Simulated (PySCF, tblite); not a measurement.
**C₅H₁₄AsGa: geometry, infrared bands and NMR shifts**

Aim: predict the infrared bands and NMR shifts of C₅H₁₄AsGa (`CC/C=C\C[AsH2+][GaH3-]`).

The runs use tblite 0.8.0 and PySCF 2.14.0, with density-fitted response routines of our own; the level of theory stands in each step. All values are computed, except where a source is named. Atoms are numbered from 0 throughout.

## 1. The starting structure

21 atoms, charge 0, multiplicity 1; geometry from: force field or distance geometry start.

Bonds of the start (Å): C0–C1 1.52, C1–C2 1.52, C2–C3 1.34, C3–C4 1.49, C4–As5 1.97, As5–Ga6 2.45, C0–H7 1.12, C0–H8 1.11, C0–H9 1.11, C1–H10 1.10, C1–H11 1.11, C2–H12 1.10, C3–H13 1.09, C4–H14 1.12, C4–H15 1.11, As5–H16 1.56, As5–H17 1.56, Ga6–H18 1.62, Ga6–H19 1.61, Ga6–H20 1.61.

## 2. Geometry optimisation with GFN2-xTB

Job settings and geometry (Å):

```
{"job": {"kind": "relax", "xc": "GFN2-xTB", "basis": "xTB"}, "charge": 0, "multiplicity": 1}
C     -3.513700    -0.481500     0.350500
C     -2.157500    -0.195700    -0.269200
C     -1.219200     0.445400     0.743700
C      0.034200     0.805800     0.438500
C      0.651600     0.575300    -0.899700
As     2.523500     1.192400    -0.937100
Ga     3.452100    -0.461500     0.619600
H     -3.989300     0.474500     0.688800
H     -4.173000    -0.958500    -0.406400
H     -3.429000    -1.167000     1.223300
H     -2.284100     0.468100    -1.138200
H     -1.716000    -1.164000    -0.601500
H     -1.596100     0.648600     1.756000
H      0.636000     1.259600     1.225500
H      0.083500     1.155100    -1.671800
H      0.629700    -0.501800    -1.151800
H      2.813100     0.965400    -2.451400
H      2.302100     2.649400    -0.426300
H      3.256000     0.063500     2.139000
H      5.023200    -0.675600     0.324500
H      2.663900    -1.852500     0.443300
```

On the command line:

```bash
OMP_NUM_THREADS=1 python probes_run.py task.json out
```

The driver reads the jobs from task.json and runs them one after another.

Output:

```text
step      E/eV     max force
  0    -580.07917    1.728
  1    -580.23148    1.459
  2    -580.44019    1.197
  3    -580.55805    1.154
  4    -580.66922    0.500
  5    -580.72313    0.524
  6    -580.76581    0.347
  7    -580.78240    0.256
  8    -580.79274    0.155
  9    -580.79852    0.173
 10    -580.80221    0.123
 11    -580.80426    0.101
 12    -580.80574    0.092
 13    -580.80722    0.111
 14    -580.80868    0.087
 15    -580.80987    0.072
 16    -580.81073    0.062
 17    -580.81142    0.064
 18    -580.81209    0.071
 19    -580.81285    0.073
 20    -580.81361    0.072
 21    -580.81420    0.062
 22    -580.81457    0.042
 23    -580.81482    0.033
 24    -580.81505    0.036
 25    -580.81529    0.045
 26    -580.81552    0.044
 27    -580.81572    0.034
 28    -580.81588    0.026
 29    -580.81601    0.024
 30    -580.81610    0.023
 31    -580.81619    0.023
 32    -580.81629    0.023
 33    -580.81642    0.033
 34    -580.81659    0.036
 35    -580.81678    0.033
 36    -580.81699    0.042
 37    -580.81726    0.046
 38    -580.81768    0.058
 39    -580.81830    0.083
 40    -580.81907    0.079
 41    -580.81981    0.067
 42    -580.82046    0.059
 43    -580.82116    0.073
 44    -580.82211    0.091
 45    -580.82325    0.090
 46    -580.82431    0.074
 47    -580.82510    0.069
 48    -580.82573    0.068
 49    -580.82639    0.084
 50    -580.82719    0.086
 51    -580.82811    0.066
 52    -580.82921    0.097
 53    -580.83058    0.120
 54    -580.83207    0.120
 55    -580.83317    0.116
 56    -580.83407    0.061
 57    -580.83454    0.038
 58    -580.83485    0.040
 59    -580.83521    0.059
 60    -580.83559    0.050
 61    -580.83595    0.041
 62    -580.83634    0.049
 63    -580.83679    0.067
 64    -580.83730    0.079
 65    -580.83779    0.058
 66    -580.83821    0.055
 67    -580.83862    0.051
 68    -580.83910    0.065
 69    -580.83967    0.067
 70    -580.84026    0.070
 71    -580.84073    0.047
 72    -580.84106    0.044
 73    -580.84135    0.046
 74    -580.84167    0.046
 75    -580.84206    0.053
 76    -580.84250    0.054
 77    -580.84294    0.056
 78    -580.84335    0.042
 79    -580.84375    0.041
 80    -580.84415    0.044
 81    -580.84454    0.055
 82    -580.84493    0.054
 83    -580.84538    0.053
 84    -580.84606    0.077
 85    -580.84669    0.074
 86    -580.84728    0.057
 87    -580.84777    0.046
 88    -580.84820    0.044
 89    -580.84860    0.057
 90    -580.84897    0.059
 91    -580.84923    0.035
 92    -580.84937    0.023
 93    -580.84945    0.017
 94    -580.84952    0.020
 95    -580.84958    0.019
 96    -580.84966    0.024
 97    -580.84974    0.022
 98    -580.84984    0.026
 99    -580.84993    0.022
100    -580.85002    0.023
101    -580.85009    0.020
102    -580.85016    0.023
103    -580.85024    0.021
104    -580.85036    0.029
105    -580.85051    0.032
106    -580.85067    0.030
107    -580.85080    0.029
108    -580.85093    0.037
109    -580.85109    0.039
110    -580.85129    0.033
111    -580.85149    0.032
112    -580.85161    0.027
113    -580.85168    0.025
114    -580.85174    0.022
115    -580.85182    0.022
116    -580.85190    0.021
117    -580.85196    0.019
118    -580.85201    0.014
119    -580.85206    0.015
120    -580.85211    0.016
121    -580.85216    0.020
122    -580.85221    0.022
123    -580.85225    0.016
124    -580.85229    0.013
125    -580.85232    0.012
126    -580.85235    0.012
127    -580.85238    0.013
128    -580.85241    0.013
129    -580.85244    0.019
130    -580.85248    0.019
131    -580.85251    0.012
132    -580.85254    0.013
133    -580.85257    0.010
```

Step by step: (not every step is listed)

```
step  energy from step 0 (eV)  largest force (eV/Å)
   0                   0.0000                1.7276
   1                  -0.1523                1.4594
   2                  -0.3610                1.1973
   3                  -0.4789                1.1540
   4                  -0.5901                0.5004
   5                  -0.6440                0.5241
   6                  -0.6866                0.3471
   7                  -0.7032                0.2560
   8                  -0.7136                0.1547
  20                  -0.7344                0.0721
  32                  -0.7371                0.0234
  44                  -0.7429                0.0911
  56                  -0.7549                0.0611
  68                  -0.7599                0.0650
  80                  -0.7650                0.0444
  92                  -0.7702                0.0230
 104                  -0.7712                0.0288
 116                  -0.7727                0.0215
 128                  -0.7732                0.0134
 129                  -0.7733                0.0189
 130                  -0.7733                0.0189
 131                  -0.7733                0.0124
 132                  -0.7734                0.0129
 133                  -0.7734                0.0095
```

Close pairs (by a distance rule), those that changed most:

```
   bond  before (Å)  after (Å)  change (Å)
As5–Ga6       2.454      2.662      +0.208
As5–H17       1.560      1.494      -0.066
Ga6–H19       1.613      1.553      -0.060
As5–H16       1.558      1.501      -0.057
Ga6–H18       1.619      1.565      -0.055
Ga6–H20       1.608      1.558      -0.051
  C0–H7       1.120      1.088      -0.032
  C0–H9       1.113      1.088      -0.025
```

The next job starts from the end point, and lists it.

## 3. Harmonic vibrations with GFN2-xTB

Job settings and geometry (Å):

```
{"job": {"kind": "ir", "xc": "GFN2-xTB", "basis": "xTB"}, "charge": 0, "multiplicity": 1}
C     -3.480298    -0.458277     0.392794
C     -2.115898    -0.269947    -0.259299
C     -1.067997     0.163973     0.721751
C      0.141992     0.585216     0.383598
C      0.618853     0.690250    -1.039038
As     2.562074     1.006262    -1.076656
Ga     3.364779    -0.478774     0.981658
H     -3.826221     0.476662     0.828521
H     -4.212645    -0.784037    -0.342811
H     -3.427775    -1.207546     1.179544
H     -2.193899     0.468772    -1.062899
H     -1.799753    -1.211661    -0.721341
H     -1.344138     0.114627     1.765663
H      0.846773     0.892191     1.156678
H      0.085498     1.491030    -1.569920
H      0.410182    -0.246934    -1.573030
H      2.678750     1.324099    -2.539125
H      2.506484     2.460330    -0.738823
H      3.201007     0.683398     2.016463
H      4.813726    -0.915422     0.632038
H      2.229585    -1.539241     0.863762
```

Output:

```text
mode    cm-1     km/mol
  1     -18.4      0.58
  2      26.7      0.16
  3      48.3      0.42
  4      74.2      0.08
  5     111.2      0.38
  6     131.6     15.55
  7     172.9      1.17
  8     185.0      5.46
  9     187.7      1.33
 10     229.3      1.08
 11     320.9      2.67
 12     366.6     27.08
 13     390.1     30.34
 14     398.6      8.71
 15     530.4     25.21
 16     572.1    749.01
 17     616.7     52.13
 18     661.3     22.98
 19     680.1     43.73
 20     701.5    446.87
 21     718.3    323.94
 22     739.3     54.68
 23     818.6      7.23
 24     850.3     46.43
 25     899.2      1.67
 26     923.6     10.23
 27     976.8    198.11
 28    1026.6     11.75
 29    1081.5      3.18
 30    1089.4     12.03
 31    1100.9      2.47
 32    1119.5      8.67
 33    1175.4     11.44
 34    1238.9      1.36
 35    1244.5      0.57
 36    1303.6      7.29
 37    1355.9      3.50
 38    1413.8      4.12
 39    1416.3      1.75
 40    1467.5      1.53
 41    1504.1      3.31
 42    1505.4      2.96
 43    1582.1     54.34
 44    1678.6    481.48
 45    1700.4      9.75
 46    1710.3    566.05
 47    1903.1    736.99
 48    1960.1    547.72
 49    2855.2     30.49
 50    2879.3     16.34
 51    2924.6     28.21
 52    2939.9     43.69
 53    2951.8     23.82
 54    3032.9     37.17
 55    3035.1     39.94
 56    3039.7     27.97
 57    3072.1     29.87
```

Which atoms move in the most intense modes:

```
cm⁻¹  km/mol                         atoms
 572   749.0  H20 30 %, H18 28 %, H19 23 %
 702   446.9            H20 56 %, H18 37 %
 718   323.9  H19 55 %, H18 30 %, H20 12 %
 977   198.1            H17 50 %, H16 48 %
1679   481.5            H20 53 %, H18 37 %
1710   566.0            H19 76 %, H20 20 %
1903   737.0                      H16 98 %
1960   547.7                      H17 98 %
```

## 4. Nuclear shieldings: PBE0/pcSseg-1

Settings changed since step 3:

```diff
@@ -1,2 +1,2 @@
-{"job": {"kind": "ir", "xc": "GFN2-xTB", "basis": "xTB"}, "charge": 0, "multiplicity": 1}
+{"job": {"kind": "nmr", "xc": "PBE0", "basis": "pcSseg-1"}, "charge": 0, "multiplicity": 1}
 C     -3.480298    -0.458277     0.392794
```

Level: GIAO PBE0/pcSseg-1 NMR shielding, non-relativistic, gas phase.

Output:

```text
coarse grid: 75256 points
cycle   1  E = -4358.2743713444  dE = -9.208e-01  |g| = 1.207e+00  |ddm| = 4.178e+00
cycle   2  E = -4358.2358423682  dE =  3.853e-02  |g| = 1.230e+00  |ddm| = 1.222e+00
cycle   3  E = -4358.3827700095  dE = -1.469e-01  |g| = 1.412e-01  |ddm| = 7.911e-01
cycle   4  E = -4358.3852048823  dE = -2.435e-03  |g| = 3.897e-02  |ddm| = 1.292e-01
cycle   5  E = -4358.3854692856  dE = -2.644e-04  |g| = 5.872e-03  |ddm| = 3.378e-02
cycle   6  E = -4358.3854770018  dE = -7.716e-06  |g| = 1.840e-03  |ddm| = 6.558e-03
final grid: 157616 points
cycle   7  E = -4358.3854452973  dE =  6.133e-07  |g| = 2.563e-03  |ddm| = 4.443e-03
cycle   8  E = -4358.3854428597  dE =  2.438e-06  |g| = 4.101e-03  |ddm| = 4.885e-03
cycle   9  E = -4358.3854467851  dE = -3.925e-06  |g| = 4.460e-04  |ddm| = 3.177e-03
cycle  10  E = -4358.3854468378  dE = -5.267e-08  |g| = 6.391e-05  |ddm| = 4.552e-04
cycle  11  E = -4358.3854468384  dE = -6.457e-10  |g| = 6.576e-06  |ddm| = 4.591e-05
converged SCF energy = -4358.3854468384

GIAO shielding tensors (ppm)
atom      isotropic    diamagn.    paramagn.     s11        s22        s33       span
  0 C      171.338     244.069     -72.731    157.421    169.820    186.774     29.353
  1 C      162.074     249.842     -87.767    152.941    163.228    170.054     17.113
  2 C       42.001     256.842    -214.842    -71.415     59.985    137.431    208.845
  3 C       53.796     259.380    -205.584    -60.890     75.917    146.360    207.251
  4 C      166.619     251.564     -84.945    154.653    166.422    178.782     24.129
  5 As    1671.054    2877.637   -1206.582   1518.342   1652.231   1842.589    324.247
  6 Ga    1506.359    2637.804   -1131.445   1459.442   1506.672   1552.963     93.521
  7 H       30.564      28.148       2.415     26.462     28.573     36.656     10.193
  8 H       30.489      26.572       3.917     25.631     28.109     37.726     12.095
  9 H       30.481      28.544       1.938     26.326     28.638     36.480     10.155
 10 H       29.724      32.823      -3.099     24.050     31.789     33.332      9.281
 11 H       29.566      32.607      -3.041     24.066     30.705     33.926      9.861
 12 H       25.851      35.016      -9.164     23.360     23.850     30.345      6.985
 13 H       25.554      34.971      -9.417     21.007     23.826     31.829     10.822
 14 H       28.722      32.349      -3.626     21.682     28.596     35.890     14.208
 15 H       29.389      33.136      -3.747     23.727     29.284     35.156     11.429
 16 H       27.635      28.827      -1.192     19.908     22.483     40.513     20.605
 17 H       27.914      30.353      -2.439     21.509     22.242     39.992     18.483
 18 H       26.864      28.962      -2.098     20.448     23.978     36.166     15.719
 19 H       27.228      28.151      -0.923     20.453     22.961     38.270     17.817
 20 H       27.026      29.043      -2.018     19.728     25.361     35.987     16.260
```

Wall time 2.2 min (1 thread of Arm Neoverse N1, shared host); peak memory 1.1 GiB.

Shifts follow as δ = σ(reference) − σ, with reference shieldings (ppm) from runs at the same level and on the same kind of geometry: 1H TMS 31.72, 13C TMS 186.9, 75As AsH3 1989. The references are single molecules in the gas phase. Shifts against hydride references such as AlH4− lie on their own scale. Atoms listed in one row are averaged.

```
        atoms                                  environment  σ (ppm)  δ (ppm)
           C2                                    alkene CH     42.0    144.9
           C3                                    alkene CH     53.8    133.1
           C1                              allylic sp3 CH2    162.1     24.9
           C4                 allylic sp3 CH2 bonded to As    166.6     20.3
           C0                                methyl carbon    171.3     15.6
          H13                     hydrogen on an alkene CH    25.55     6.16
          H12                     hydrogen on an alkene CH    25.85     5.87
H18, H19, H20                hydrogen on a Ga bonded to As    27.04     4.68
     H16, H17       hydrogen on an arsenic bonded to C, Ga    27.77     3.94
     H14, H15  hydrogen on an allylic sp3 CH2 bonded to As    29.06     2.66
     H10, H11               hydrogen on an allylic sp3 CH2    29.64     2.07
   H7, H8, H9                  hydrogen on a methyl carbon    30.51     1.21
          As5                 arsenic bonded to C, Ga, 2 H     1671      318
          Ga6                         Ga bonded to As, 3 H     1506        –
```

The run also stored atomic charges by several schemes (e):

```
atoms  Mulliken    IAO  Hirshfeld  ESP fit
   C0     -0.26  -0.41      -0.11    -0.34
   C1     -0.26  -0.26      -0.06     0.30
   C2     -0.16  -0.14      -0.04    -0.29
   C3     -0.17  -0.15      -0.06    -0.12
   C4     -0.33  -0.43      -0.11    -0.13
  As5     -0.08   0.44       0.27    -0.01
  Ga6      0.24   0.10       0.21     0.53
```

Mayer bond orders: C0–C1 1.07, C1–C2 1.02, C2–C3 1.97, C3–C4 0.99, C4–As5 1.03, As5–Ga6 0.25.

Orbitals, density, ELF and potential are computed afterwards from the orbital file.

Frontier orbitals at PBE0/pcSseg-1, with the share of their density that lies nearest to each atom:

```
orbital  energy (eV)                          lies on
   HOMO        -7.20  C2, C3 about 31 % each; H20 7 %
   LUMO        -0.83     H16 24 %; As5 23 %; Ga6 18 %
```

ELF in a plane through or near 8 of the atoms.

Ten even steps from ' ' (0.00) to '@' (1.00):
```
                                                        
                                                        
                                                        
                                                        
        ::..........::..                                
      ==**==::....--++--              ..%%##::          
    ..%%@@%%::++==..##--    ::::..    ##@@@@%%          
    ::@@@@%%..####..++..  --**++==    ##@@@@##          
    ..##@@##::--::..::  ..**%%**++--::++@@%%==          
      ..::....::----..  --++##++##****%%::##%%**        
          ..++%%**++==--++**::..++::..%%**@@@@@@::      
          ==##++++++++##..++::  ==@@%%==::%%@@%%        
          ::++--++++==##..++--  ++@@@@**  --**--        
            --##**======++##==  ::@@@@**                
            ++@@@@@@--  --##==    --==..                
            **@@@@@@--    --..                          
            ::@@@@@@..                                  
                ..                                      
                                                        
                                                        
```
The map spans 14.4 Å across and 10.3 Å up, centred on the molecule. Atoms in the plane (x, y in Å): C0 (3.5, 0.3), C1 (2.1, -0.2), C4 (-0.7, -1.1), Ga6 (-3.2, 1.5), H8 (4.3, -0.2), H9 (3.6, 1.4), H10 (2.1, -1.3), H16 (-2.9, -2.5).

log10 of the density (e/Å³) in the same plane.

Values, 10 rows by 14 columns:
```
-4.0 -4.0 -4.0 -4.0 -4.0 -4.0 -4.0 -4.0 -4.0 -4.0 -4.0 -4.0 -4.0 -4.0
-4.0 -4.0 -3.5 -3.2 -3.0 -3.1 -3.6 -4.0 -4.0 -4.0 -4.0 -4.0 -4.0 -4.0
-4.0 -3.0 -2.1 -1.6 -1.4 -1.7 -2.4 -3.0 -2.9 -3.0 -2.6 -3.0 -4.0 -4.0
-3.9 -2.4 -1.0 -0.3  0.7 -0.8 -1.7 -1.7 -1.5 -1.7 -0.6 -1.4 -3.2 -4.0
-3.9 -2.5 -1.2 -0.5  0.3 -1.0 -1.1 -0.6 -0.4 -0.6  0.2 -0.7 -2.5 -4.0
-4.0 -3.3 -2.1 -1.0 -0.1 -0.5 -0.3 -0.6 -0.2  0.4  0.0 -0.1 -2.1 -4.0
-4.0 -4.0 -2.4 -1.0  1.2 -0.1  0.3 -0.6 -0.9 -0.2 -1.5 -1.6 -2.9 -4.0
-4.0 -4.0 -2.9 -1.4  0.2 -1.0 -1.1 -1.4 -2.2 -2.0 -2.9 -3.7 -4.0 -4.0
-4.0 -4.0 -3.7 -2.3 -1.4 -2.1 -2.7 -2.9 -3.6 -3.8 -4.0 -4.0 -4.0 -4.0
-4.0 -4.0 -4.0 -3.8 -3.3 -3.6 -4.0 -4.0 -4.0 -4.0 -4.0 -4.0 -4.0 -4.0
```
The map spans 14.4 Å across and 10.3 Å up, centred on the molecule. Atoms in the plane (x, y in Å): C0 (3.5, 0.3), C1 (2.1, -0.2), C4 (-0.7, -1.1), Ga6 (-3.2, 1.5), H8 (4.3, -0.2), H9 (3.6, 1.4), H10 (2.1, -1.3), H16 (-2.9, -2.5).

On the surface of density 0.002 e/bohr³ the electrostatic potential runs from -0.94 to 1.24 V.

## 5. Results

| quantity | value |
| --- | --- |
| strongest single infrared mode (GFN2-xTB) | 572 cm⁻¹, 749 km/mol |
| zero-point energy (GFN2-xTB) | 98.1 kcal/mol |
| 13C shifts against TMS (PBE0/pcSseg-1) | 144.9, 133.1, 24.9, 20.3, 15.6 ppm |
| 1H shifts against TMS (PBE0/pcSseg-1, means over atoms taken as alike) | 6.16, 5.87, 4.68, 3.94, 2.66, 2.07, 1.21 ppm |
| 75As shifts against AsH3 (PBE0/pcSseg-1) | 318 ppm |
| shieldings of Ga (PBE0/pcSseg-1) | Ga6 1506.4 ppm |
| surface potential, least and greatest | -0.94 V and 1.24 V |

The optimisation took 133 steps and gained 0.773 eV; among the close pairs (by a distance rule), As5–Ga6 changed most, from 2.454 to 2.662 Å. The lowest mode is slightly imaginary (18i cm⁻¹), a soft motion within the noise of the Hessian, so the minimum is not strictly shown. The strongest single mode, at 572 cm⁻¹, is spread over several atoms, H20, H18, H19 among them. GFN2-xTB is a fitted tight-binding method: band positions and strengths are rough. Its intensities can rank the bands wrongly. At PBE0/pcSseg-1: Shielding is most anisotropic at As5 (span 324 ppm, paramagnetic term -1207 ppm). At PBE0/pcSseg-1, counted by nearest atom on the grid, the HOMO lies on C2, C3 about 31 % each; H20 7 %, the LUMO on H16 24 %; As5 23 %. Spin-orbit coupling is left out, which matters for shieldings and couplings at and beside the heavy atoms.
